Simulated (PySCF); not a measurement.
# C₃H₃F₃O₂: core binding energies at several levels of theory

Aim: compute the core binding energies of C₃H₃F₃O₂ (`FC1O[C@@H](F)[C@H](F)O1`) at several levels, and see how far they spread and what each costs.

Computed with PySCF 2.14.0, with density-fitted response routines of our own, on a single molecule in the gas phase. Atoms count from 0, in the outputs and in this text.

**1. The starting structure**

11 atoms, charge 0, multiplicity 1; geometry from: GFN2-xTB. The atoms were then displaced at random by about 0.01 Å, so the start is not that level's minimum.

Bonds of the start (Å): F0–C1 1.36, C1–O2 1.39, O2–C3 1.35, C3–F4 1.38, C3–C5 1.54, C5–F6 1.35, C5–O7 1.40, O7–C1 1.37, C1–H8 1.10, C3–H9 1.11, C5–H10 1.11.

**2. Optimising the geometry at PBE0-D3(BJ)/def2-SVP**

Job settings and geometry (Å):

```
{"job": {"xc": "PBE0", "basis": "def2-SVP", "d3": "d3bj", "grid": 1, "shake": 0.01, "kind": "geom"}, "charge": 0, "multiplicity": 1}
F      1.590910     0.393790    -1.456370
C      1.291290    -0.266570    -0.307280
O      0.242550    -1.139880    -0.561780
C     -0.886860    -0.561310    -0.111200
F     -1.486430    -1.384950     0.816450
C     -0.476080     0.766210     0.551070
F     -0.784140     1.808500    -0.254820
O      0.913180     0.621230     0.667650
H      2.216500    -0.775920     0.000260
H     -1.654280    -0.430920    -0.903260
H     -0.928550     0.943980     1.543610
```

On the command line:

```bash
OMP_NUM_THREADS=1 python probes_run.py task.json out
```

One launch serves the whole session: the jobs run in the order shown.

What it wrote:

```text
step   0  E = -565.10150452  max force = 0.044931
step   1  E = -565.10493524  max force = 0.009160
step   2  E = -565.10578794  max force = 0.004776
step   3  E = -565.10594948  max force = 0.002324
step   4  E = -565.10603694  max force = 0.001773
step   5  E = -565.10608785  max force = 0.001850
step   6  E = -565.10611255  max force = 0.001548
step   7  E = -565.10612290  max force = 0.000391
optimisation converged
```

Run time: 88 s. Hardware: 1 thread of Arm Neoverse N1, shared host; peak memory 0.5 GiB.

The steps of the relaxation:

| step | energy from step 0 (eV) | largest force component (eV/Å) |
| --- | --- | --- |
| 0 | 0.0000 | 2.3104 |
| 1 | -0.0934 | 0.4710 |
| 2 | -0.1166 | 0.2456 |
| 3 | -0.1210 | 0.1195 |
| 4 | -0.1233 | 0.0912 |
| 5 | -0.1247 | 0.0951 |
| 6 | -0.1254 | 0.0796 |
| 7 | -0.1257 | 0.0201 |

Distances of close pairs at the start and the end, largest changes first:

| bond | before (Å) | after (Å) | change (Å) |
| --- | --- | --- | --- |
| O2–C3 | 1.347 | 1.377 | +0.031 |
| C5–O7 | 1.402 | 1.381 | -0.021 |
| C3–F4 | 1.378 | 1.360 | -0.018 |
| F0–C1 | 1.359 | 1.344 | -0.014 |
| C3–C5 | 1.539 | 1.528 | -0.012 |
| C3–H9 | 1.111 | 1.099 | -0.011 |
| C1–O7 | 1.372 | 1.382 | +0.011 |
| C5–H10 | 1.105 | 1.099 | -0.006 |

The next job starts from the end point, and lists it.

| at the end point | value |
| --- | --- |
| point group (found at 0.08 Å tolerance) | C1 |
| rotational constants (GHz, main isotopes) | 3.003, 2.062, 1.517 |
| dipole moment (D) | 1.35 |

**3. Core holes by ΔSCF: SCAN, X2C**

Job settings and geometry (Å):

```
{"job": {"kind": "xps"}, "charge": 0, "multiplicity": 1}
F      2.201841     0.566867    -0.452050
C      1.306684    -0.384583    -0.134738
O      0.339944    -0.430984    -1.127438
C     -0.898493    -0.133829    -0.602825
F     -1.625558    -1.270476    -0.435050
C     -0.571399     0.469127     0.762119
F     -0.501132     1.820455     0.663104
O      0.661840    -0.081006     1.049599
H      1.842250    -1.340811    -0.034912
H     -1.445942     0.546031    -1.271373
H     -1.285774     0.197678     1.552045
```

Method: delta-SCF UKS SCAN, pcX-2 on the ionised atom, pcseg-1 elsewhere, spin-free X2C.

What it wrote:

```text
ground state, core basis on atom 0 (F), 158 functions
  cycle   1  E = -566.11291805  |g| = 1.03e+00
  cycle   2  E = -565.80116092  |g| = 1.73e+00
  cycle   3  E = -566.27773455  |g| = 9.77e-02
  cycle   4  E = -566.27860094  |g| = 7.34e-02
  cycle   5  E = -566.27950855  |g| = 1.08e-02
  cycle   6  E = -566.27952396  |g| = 5.13e-03
  cycle   7  E = -566.27953088  |g| = 1.15e-03
  cycle   8  E = -566.27952934  |g| = 6.57e-04
  cycle   9  E = -566.27953295  |g| = 1.37e-04
  E(ground) = -566.28428397 Eh
hole in F 1s of atom 0
  cycle   1  E = -539.90214571  |g| = 2.58e+00
  cycle   2  E = -539.62346114  |g| = 2.26e+00
  cycle   3  E = -540.66119098  |g| = 5.86e-01
  cycle   4  E = -540.72456006  |g| = 4.11e-01
  cycle   5  E = -540.78599876  |g| = 5.57e-02
  cycle   6  E = -540.78662985  |g| = 3.56e-02
  cycle   7  E = -540.78706447  |g| = 7.84e-03
  cycle   8  E = -540.78708291  |g| = 3.83e-03
  cycle   9  E = -540.78708736  |g| = 1.14e-03
  cycle  10  E = -540.78708889  |g| = 5.01e-04
  cycle  11  E = -540.78708803  |g| = 1.36e-04
  E(ion) = -540.79931658 Eh   <S^2> = 0.7573   hole on atom = 1.000   binding energy = 693.481 eV
ground state, core basis on atom 1 (C), 158 functions
  cycle   1  E = -566.24350010  |g| = 1.07e-01
  cycle   2  E = -566.24088352  |g| = 1.58e-01
  cycle   3  E = -566.24469701  |g| = 1.95e-02
  cycle   4  E = -566.24474551  |g| = 9.65e-03
  cycle   5  E = -566.24476103  |g| = 1.35e-03
  cycle   6  E = -566.24476171  |g| = 2.53e-04
  E(ground) = -566.24715116 Eh
hole in C 1s of atom 1
  cycle   1  E = -554.79389905  |g| = 1.50e+00
  cycle   2  E = -551.48531877  |g| = 3.17e+00
  cycle   3  E = -555.17148329  |g| = 6.42e-01
  cycle   4  E = -555.24944377  |g| = 5.03e-01
  cycle   5  E = -555.32476114  |g| = 1.16e-01
  cycle   6  E = -555.32916027  |g| = 3.80e-02
  cycle   7  E = -555.32963097  |g| = 1.73e-02
  cycle   8  E = -555.32973806  |g| = 6.89e-03
  cycle   9  E = -555.32976290  |g| = 3.26e-03
  cycle  10  E = -555.32976768  |g| = 1.76e-03
  cycle  11  E = -555.32976829  |g| = 5.11e-04
  cycle  12  E = -555.32976917  |g| = 2.06e-04
  E(ion) = -555.33312006 Eh   <S^2> = 0.7751   hole on atom = 1.000   binding energy = 296.986 eV
ground state, core basis on atom 2 (O), 158 functions
  cycle   1  E = -566.26434537  |g| = 9.67e-02
  cycle   2  E = -566.26394705  |g| = 5.98e-02
  cycle   3  E = -566.26394455  |g| = 6.01e-02
  cycle   4  E = -566.26455208  |g| = 4.64e-03
  cycle   5  E = -566.26455388  |g| = 1.39e-03
  cycle   6  E = -566.26455317  |g| = 3.11e-04
  E(ground) = -566.26572072 Eh
hole in O 1s of atom 2
  cycle   1  E = -545.59361254  |g| = 2.23e+00
  cycle   2  E = -544.72568612  |g| = 2.47e+00
  cycle   3  E = -546.24194289  |g| = 6.97e-01
  cycle   4  E = -546.34062142  |g| = 4.44e-01
  cycle   5  E = -546.40291916  |g| = 7.45e-02
  cycle   6  E = -546.40448244  |g| = 2.82e-02
  cycle   7  E = -546.40476192  |g| = 8.34e-03
  cycle   8  E = -546.40478081  |g| = 3.96e-03
  cycle   9  E = -546.40478728  |g| = 1.02e-03
  cycle  10  E = -546.40478697  |g| = 6.00e-04
  cycle  11  E = -546.40478734  |g| = 2.78e-04
  E(ion) = -546.40804932 Eh   <S^2> = 0.7627   hole on atom = 1.000   binding energy = 540.355 eV
ground state, core basis on atom 3 (C), 158 functions
  cycle   1  E = -566.24250168  |g| = 9.22e-02
  cycle   2  E = -566.24048690  |g| = 1.29e-01
  cycle   3  E = -566.24332318  |g| = 2.26e-02
  cycle   4  E = -566.24339455  |g| = 1.11e-02
  cycle   5  E = -566.24341785  |g| = 1.17e-03
  cycle   6  E = -566.24341581  |g| = 4.10e-04
  E(ground) = -566.24621219 Eh
hole in C 1s of atom 3
  cycle   1  E = -554.83335486  |g| = 1.51e+00
  cycle   2  E = -551.20234561  |g| = 3.23e+00
  cycle   3  E = -555.10542790  |g| = 8.57e-01
  cycle   4  E = -555.29608470  |g| = 4.97e-01
  cycle   5  E = -555.36758216  |g| = 1.49e-01
  cycle   6  E = -555.37411526  |g| = 6.08e-02
  cycle   7  E = -555.37529208  |g| = 2.17e-02
  cycle   8  E = -555.37546608  |g| = 6.70e-03
  cycle   9  E = -555.37548860  |g| = 3.08e-03
  cycle  10  E = -555.37549483  |g| = 1.76e-03
  cycle  11  E = -555.37549672  |g| = 9.47e-04
  cycle  12  E = -555.37549654  |g| = 3.87e-04
  E(ion) = -555.37919760 Eh   <S^2> = 0.7729   hole on atom = 1.000   binding energy = 295.707 eV
ground state, core basis on atom 4 (F), 158 functions
  cycle   1  E = -566.27925389  |g| = 1.19e-01
  cycle   2  E = -566.27876809  |g| = 7.20e-02
  cycle   3  E = -566.27885379  |g| = 6.80e-02
  cycle   4  E = -566.27949082  |g| = 5.81e-03
  cycle   5  E = -566.27949463  |g| = 1.11e-03
  cycle   6  E = -566.27949698  |g| = 3.43e-04
  E(ground) = -566.28459440 Eh
hole in F 1s of atom 4
  cycle   1  E = -539.89997525  |g| = 2.58e+00
  cycle   2  E = -539.54114768  |g| = 2.30e+00
  cycle   3  E = -540.60470314  |g| = 6.90e-01
  cycle   4  E = -540.69549838  |g| = 4.95e-01
  cycle   5  E = -540.78324633  |g| = 8.44e-02
  cycle   6  E = -540.78515394  |g| = 4.69e-02
  cycle   7  E = -540.78595220  |g| = 9.95e-03
  cycle   8  E = -540.78598650  |g| = 2.97e-03
  cycle   9  E = -540.78598873  |g| = 1.05e-03
  cycle  10  E = -540.78599034  |g| = 5.24e-04
  cycle  11  E = -540.78599033  |g| = 1.46e-04
  E(ion) = -540.79747317 Eh   <S^2> = 0.7572   hole on atom = 1.000   binding energy = 693.540 eV
ground state, core basis on atom 5 (C), 158 functions
  cycle   1  E = -566.24217920  |g| = 9.17e-02
  cycle   2  E = -566.24063919  |g| = 1.22e-01
  cycle   3  E = -566.24290130  |g| = 2.19e-02
  cycle   4  E = -566.24297165  |g| = 7.86e-03
  cycle   5  E = -566.24298154  |g| = 1.59e-03
  cycle   6  E = -566.24298168  |g| = 3.22e-04
  E(ground) = -566.24628941 Eh
hole in C 1s of atom 5
  cycle   1  E = -554.83287239  |g| = 1.51e+00
  cycle   2  E = -551.99222499  |g| = 2.88e+00
  cycle   3  E = -555.18343362  |g| = 7.07e-01
  cycle   4  E = -555.31310967  |g| = 4.37e-01
  cycle   5  E = -555.37055338  |g| = 1.16e-01
  cycle   6  E = -555.37467096  |g| = 3.73e-02
  cycle   7  E = -555.37515118  |g| = 1.30e-02
  cycle   8  E = -555.37520404  |g| = 7.92e-03
  cycle   9  E = -555.37523184  |g| = 3.37e-03
  cycle  10  E = -555.37523872  |g| = 1.89e-03
  cycle  11  E = -555.37523993  |g| = 7.58e-04
  cycle  12  E = -555.37523994  |g| = 3.77e-04
  E(ion) = -555.37957860 Eh   <S^2> = 0.7734   hole on atom = 1.000   binding energy = 295.698 eV
ground state, core basis on atom 6 (F), 158 functions
  cycle   1  E = -566.27903482  |g| = 1.18e-01
  cycle   2  E = -566.27859678  |g| = 6.85e-02
  cycle   3  E = -566.27861105  |g| = 6.80e-02
  cycle   4  E = -566.27924924  |g| = 6.05e-03
  cycle   5  E = -566.27925716  |g| = 1.05e-03
  cycle   6  E = -566.27925737  |g| = 3.35e-04
  E(ground) = -566.28448534 Eh
hole in F 1s of atom 6
  cycle   1  E = -539.89820977  |g| = 2.58e+00
  cycle   2  E = -539.56083375  |g| = 2.29e+00
  cycle   3  E = -540.61150780  |g| = 6.77e-01
  cycle   4  E = -540.69072415  |g| = 5.03e-01
  cycle   5  E = -540.78242061  |g| = 7.85e-02
  cycle   6  E = -540.78399874  |g| = 4.48e-02
  cycle   7  E = -540.78472999  |g| = 9.97e-03
  cycle   8  E = -540.78476585  |g| = 3.04e-03
  cycle   9  E = -540.78476908  |g| = 1.23e-03
  cycle  10  E = -540.78476952  |g| = 5.48e-04
  cycle  11  E = -540.78476898  |g| = 1.17e-04
  E(ion) = -540.79699013 Eh   <S^2> = 0.7571   hole on atom = 1.000   binding energy = 693.550 eV
ground state, core basis on atom 7 (O), 158 functions
  cycle   1  E = -566.26324057  |g| = 1.21e-01
  cycle   2  E = -566.26093734  |g| = 1.44e-01
  cycle   3  E = -566.26393070  |g| = 4.37e-02
  cycle   4  E = -566.26421923  |g| = 1.24e-02
  cycle   5  E = -566.26424374  |g| = 1.83e-03
  cycle   6  E = -566.26424442  |g| = 3.97e-04
  E(ground) = -566.26556384 Eh
hole in O 1s of atom 7
  cycle   1  E = -545.59203759  |g| = 2.23e+00
  cycle   2  E = -544.70039139  |g| = 2.48e+00
  cycle   3  E = -546.23180126  |g| = 7.12e-01
  cycle   4  E = -546.33543322  |g| = 4.54e-01
  cycle   5  E = -546.40051619  |g| = 7.57e-02
  cycle   6  E = -546.40212318  |g| = 2.97e-02
  cycle   7  E = -546.40242898  |g| = 8.37e-03
  cycle   8  E = -546.40244991  |g| = 3.75e-03
  cycle   9  E = -546.40245480  |g| = 9.11e-04
  cycle  10  E = -546.40245446  |g| = 4.18e-04
  E(ion) = -546.40560110 Eh   <S^2> = 0.7625   hole on atom = 1.000   binding energy = 540.417 eV
```

Run time: 1.8 min. Hardware: 1 thread of Arm Neoverse N1, shared host; peak memory 0.68 GiB.

Binding energies by hole, beside the orbital energy of the ground state; the difference holds orbital relaxation and, for a density functional, its self-interaction error:

| hole | stands for | environment | ΔSCF (eV) | −ε (eV) | ⟨S²⟩ |
| --- | --- | --- | --- | --- | --- |
| F1s on F0 | F0 | fluorine on an sp3 carbon | 693.48 | 667.4 | 0.757 |
| C1s on C1 | C1 | sp3 carbon bearing two oxygens | 296.99 | 279.2 | 0.775 |
| O1s on O2 | O2 | ether oxygen | 540.35 | 518.5 | 0.763 |
| C1s on C3 | C3 | sp3 CH bonded to F and O | 295.71 | 278.1 | 0.773 |
| F1s on F4 | F4 | fluorine on an sp3 carbon | 693.54 | 667.4 | 0.757 |
| C1s on C5 | C5 | sp3 CH bonded to F and O | 295.70 | 278.1 | 0.773 |
| F1s on F6 | F6 | fluorine on an sp3 carbon | 693.55 | 667.5 | 0.757 |
| O1s on O7 | O7 | ether oxygen | 540.42 | 518.5 | 0.763 |

**4. Core-electron binding energies: B3LYP, X2C**

The job, as its differences from that of step 3:

```diff
@@ -1,2 +1,2 @@
-{"job": {"kind": "xps"}, "charge": 0, "multiplicity": 1}
+{"job": {"kind": "xps", "xc": "B3LYP"}, "charge": 0, "multiplicity": 1}
 F      2.201841     0.566867    -0.452050
```

Level: delta-SCF UKS B3LYP, pcX-2 on the ionised atom, pcseg-1 elsewhere, spin-free X2C.

What it wrote:

```text
ground state, core basis on atom 0 (F), 158 functions
  cycle   1  E = -566.24942919  |g| = 1.09e+00
  cycle   2  E = -565.99039728  |g| = 1.68e+00
  cycle   3  E = -566.44801563  |g| = 6.47e-02
  cycle   4  E = -566.44834720  |g| = 4.77e-02
  cycle   5  E = -566.44870952  |g| = 8.84e-03
  cycle   6  E = -566.44872302  |g| = 3.07e-03
  cycle   7  E = -566.44872530  |g| = 3.91e-04
  E(ground) = -566.44850088 Eh
hole in F 1s of atom 0
  cycle   1  E = -540.08218071  |g| = 2.60e+00
  cycle   2  E = -539.97360402  |g| = 2.19e+00
  cycle   3  E = -540.90721762  |g| = 4.54e-01
  cycle   4  E = -540.93360515  |g| = 3.39e-01
  cycle   5  E = -540.97490415  |g| = 3.18e-02
  cycle   6  E = -540.97513571  |g| = 1.79e-02
  cycle   7  E = -540.97524190  |g| = 3.58e-03
  cycle   8  E = -540.97524622  |g| = 1.27e-03
  cycle   9  E = -540.97524803  |g| = 4.07e-04
  E(ion) = -540.97514454 Eh   <S^2> = 0.7550   hole on atom = 1.000   binding energy = 693.165 eV
ground state, core basis on atom 1 (C), 158 functions
  cycle   1  E = -566.40631015  |g| = 8.58e-02
  cycle   2  E = -566.40510401  |g| = 1.16e-01
  cycle   3  E = -566.40721940  |g| = 1.03e-02
  cycle   4  E = -566.40722665  |g| = 6.29e-03
  cycle   5  E = -566.40723476  |g| = 7.22e-04
  cycle   6  E = -566.40723565  |g| = 1.77e-04
  E(ground) = -566.40738269 Eh
hole in C 1s of atom 1
  cycle   1  E = -554.95815829  |g| = 1.51e+00
  cycle   2  E = -553.64876447  |g| = 2.35e+00
  cycle   3  E = -555.44046576  |g| = 3.66e-01
  cycle   4  E = -555.48470991  |g| = 1.37e-01
  cycle   5  E = -555.49065976  |g| = 3.89e-02
  cycle   6  E = -555.49116755  |g| = 1.24e-02
  cycle   7  E = -555.49122591  |g| = 3.23e-03
  cycle   8  E = -555.49123141  |g| = 2.08e-03
  cycle   9  E = -555.49123354  |g| = 8.24e-04
  cycle  10  E = -555.49123367  |g| = 2.73e-04
  E(ion) = -555.49136346 Eh   <S^2> = 0.7622   hole on atom = 1.000   binding energy = 297.040 eV
ground state, core basis on atom 2 (O), 158 functions
  cycle   1  E = -566.42684002  |g| = 6.91e-02
  cycle   2  E = -566.42666142  |g| = 4.46e-02
  cycle   3  E = -566.42680013  |g| = 3.37e-02
  cycle   4  E = -566.42698298  |g| = 3.68e-03
  cycle   5  E = -566.42698334  |g| = 6.73e-04
  cycle   6  E = -566.42698396  |g| = 1.69e-04
  E(ground) = -566.42695958 Eh
hole in O 1s of atom 2
  cycle   1  E = -545.77256972  |g| = 2.24e+00
  cycle   2  E = -545.16961903  |g| = 2.34e+00
  cycle   3  E = -546.49243081  |g| = 5.15e-01
  cycle   4  E = -546.54124570  |g| = 3.33e-01
  cycle   5  E = -546.57685436  |g| = 4.52e-02
  cycle   6  E = -546.57744683  |g| = 1.30e-02
  cycle   7  E = -546.57750610  |g| = 3.56e-03
  cycle   8  E = -546.57751009  |g| = 1.55e-03
  cycle   9  E = -546.57751059  |g| = 4.02e-04
  E(ion) = -546.57764875 Eh   <S^2> = 0.7571   hole on atom = 1.000   binding energy = 540.127 eV
ground state, core basis on atom 3 (C), 158 functions
  cycle   1  E = -566.40552021  |g| = 7.28e-02
  cycle   2  E = -566.40463013  |g| = 9.39e-02
  cycle   3  E = -566.40613080  |g| = 1.26e-02
  cycle   4  E = -566.40615228  |g| = 6.66e-03
  cycle   5  E = -566.40615950  |g| = 7.19e-04
  cycle   6  E = -566.40615818  |g| = 2.03e-04
  E(ground) = -566.40608173 Eh
hole in C 1s of atom 3
  cycle   1  E = -554.99962836  |g| = 1.51e+00
  cycle   2  E = -553.88267850  |g| = 2.22e+00
  cycle   3  E = -555.47733317  |g| = 4.02e-01
  cycle   4  E = -555.52171801  |g| = 2.09e-01
  cycle   5  E = -555.53591540  |g| = 4.83e-02
  cycle   6  E = -555.53668899  |g| = 1.83e-02
  cycle   7  E = -555.53680075  |g| = 5.15e-03
  cycle   8  E = -555.53681317  |g| = 1.96e-03
  cycle   9  E = -555.53681447  |g| = 9.09e-04
  cycle  10  E = -555.53681588  |g| = 4.64e-04
  E(ion) = -555.53672933 Eh   <S^2> = 0.7615   hole on atom = 1.000   binding energy = 295.770 eV
ground state, core basis on atom 4 (F), 158 functions
  cycle   1  E = -566.44843205  |g| = 8.62e-02
  cycle   2  E = -566.44809017  |g| = 6.39e-02
  cycle   3  E = -566.44846507  |g| = 3.82e-02
  cycle   4  E = -566.44866755  |g| = 3.24e-03
  cycle   5  E = -566.44866937  |g| = 7.85e-04
  cycle   6  E = -566.44867054  |g| = 1.39e-04
  E(ground) = -566.44881429 Eh
hole in F 1s of atom 4
  cycle   1  E = -540.07931049  |g| = 2.60e+00
  cycle   2  E = -539.94562578  |g| = 2.21e+00
  cycle   3  E = -540.88539307  |g| = 5.07e-01
  cycle   4  E = -540.91234365  |g| = 4.07e-01
  cycle   5  E = -540.97240993  |g| = 4.49e-02
  cycle   6  E = -540.97296232  |g| = 2.28e-02
  cycle   7  E = -540.97314702  |g| = 4.68e-03
  cycle   8  E = -540.97315509  |g| = 1.18e-03
  cycle   9  E = -540.97315479  |g| = 3.89e-04
  E(ion) = -540.97323672 Eh   <S^2> = 0.7550   hole on atom = 1.000   binding energy = 693.226 eV
ground state, core basis on atom 5 (C), 158 functions
  cycle   1  E = -566.40559447  |g| = 6.79e-02
  cycle   2  E = -566.40498016  |g| = 8.28e-02
  cycle   3  E = -566.40607138  |g| = 1.25e-02
  cycle   4  E = -566.40609205  |g| = 4.51e-03
  cycle   5  E = -566.40609578  |g| = 7.50e-04
  cycle   6  E = -566.40609600  |g| = 2.08e-04
  E(ground) = -566.40619297 Eh
hole in C 1s of atom 5
  cycle   1  E = -554.99960493  |g| = 1.51e+00
  cycle   2  E = -553.93836467  |g| = 2.19e+00
  cycle   3  E = -555.47771270  |g| = 4.07e-01
  cycle   4  E = -555.52215844  |g| = 2.10e-01
  cycle   5  E = -555.53636260  |g| = 4.30e-02
  cycle   6  E = -555.53700469  |g| = 1.41e-02
  cycle   7  E = -555.53707488  |g| = 4.32e-03
  cycle   8  E = -555.53708428  |g| = 1.86e-03
  cycle   9  E = -555.53708589  |g| = 9.11e-04
  cycle  10  E = -555.53708662  |g| = 4.75e-04
  E(ion) = -555.53713161 Eh   <S^2> = 0.7615   hole on atom = 1.000   binding energy = 295.762 eV
ground state, core basis on atom 6 (F), 158 functions
  cycle   1  E = -566.44837450  |g| = 8.62e-02
  cycle   2  E = -566.44803230  |g| = 6.37e-02
  cycle   3  E = -566.44840126  |g| = 3.82e-02
  cycle   4  E = -566.44860412  |g| = 3.40e-03
  cycle   5  E = -566.44860574  |g| = 7.54e-04
  cycle   6  E = -566.44860785  |g| = 1.35e-04
  E(ground) = -566.44869275 Eh
hole in F 1s of atom 6
  cycle   1  E = -540.07912384  |g| = 2.60e+00
  cycle   2  E = -539.95015882  |g| = 2.20e+00
  cycle   3  E = -540.88568696  |g| = 5.04e-01
  cycle   4  E = -540.91111851  |g| = 4.10e-01
  cycle   5  E = -540.97199653  |g| = 4.17e-02
  cycle   6  E = -540.97245584  |g| = 2.18e-02
  cycle   7  E = -540.97262728  |g| = 4.61e-03
  cycle   8  E = -540.97263382  |g| = 1.25e-03
  cycle   9  E = -540.97263429  |g| = 4.30e-04
  E(ion) = -540.97283668 Eh   <S^2> = 0.7550   hole on atom = 1.000   binding energy = 693.233 eV
ground state, core basis on atom 7 (O), 158 functions
  cycle   1  E = -566.42628305  |g| = 8.24e-02
  cycle   2  E = -566.42557265  |g| = 8.58e-02
  cycle   3  E = -566.42662923  |g| = 2.67e-02
  cycle   4  E = -566.42673837  |g| = 6.00e-03
  cycle   5  E = -566.42674313  |g| = 9.63e-04
  cycle   6  E = -566.42674291  |g| = 1.86e-04
  E(ground) = -566.42677980 Eh
hole in O 1s of atom 7
  cycle   1  E = -545.77022907  |g| = 2.24e+00
  cycle   2  E = -545.15234462  |g| = 2.35e+00
  cycle   3  E = -546.48574175  |g| = 5.26e-01
  cycle   4  E = -546.53671223  |g| = 3.43e-01
  cycle   5  E = -546.57439470  |g| = 4.59e-02
  cycle   6  E = -546.57500808  |g| = 1.29e-02
  cycle   7  E = -546.57506529  |g| = 3.36e-03
  cycle   8  E = -546.57506866  |g| = 1.50e-03
  cycle   9  E = -546.57506892  |g| = 3.77e-04
  E(ion) = -546.57504615 Eh   <S^2> = 0.7571   hole on atom = 1.000   binding energy = 540.193 eV
```

It took 2.2 min on 1 thread of Arm Neoverse N1, shared host; peak memory 0.62 GiB.

The holes in one table. −ε is the ground-state orbital energy:

| hole | stands for | environment | ΔSCF (eV) | −ε (eV) | ⟨S²⟩ |
| --- | --- | --- | --- | --- | --- |
| F1s on F0 | F0 | fluorine on an sp3 carbon | 693.17 | 672.8 | 0.755 |
| C1s on C1 | C1 | sp3 carbon bearing two oxygens | 297.04 | 282.7 | 0.762 |
| O1s on O2 | O2 | ether oxygen | 540.13 | 522.6 | 0.757 |
| C1s on C3 | C3 | sp3 CH bonded to F and O | 295.77 | 281.5 | 0.761 |
| F1s on F4 | F4 | fluorine on an sp3 carbon | 693.23 | 672.9 | 0.755 |
| C1s on C5 | C5 | sp3 CH bonded to F and O | 295.76 | 281.5 | 0.762 |
| F1s on F6 | F6 | fluorine on an sp3 carbon | 693.23 | 672.9 | 0.755 |
| O1s on O7 | O7 | ether oxygen | 540.19 | 522.7 | 0.757 |

(Continued in part 2 of 4.)
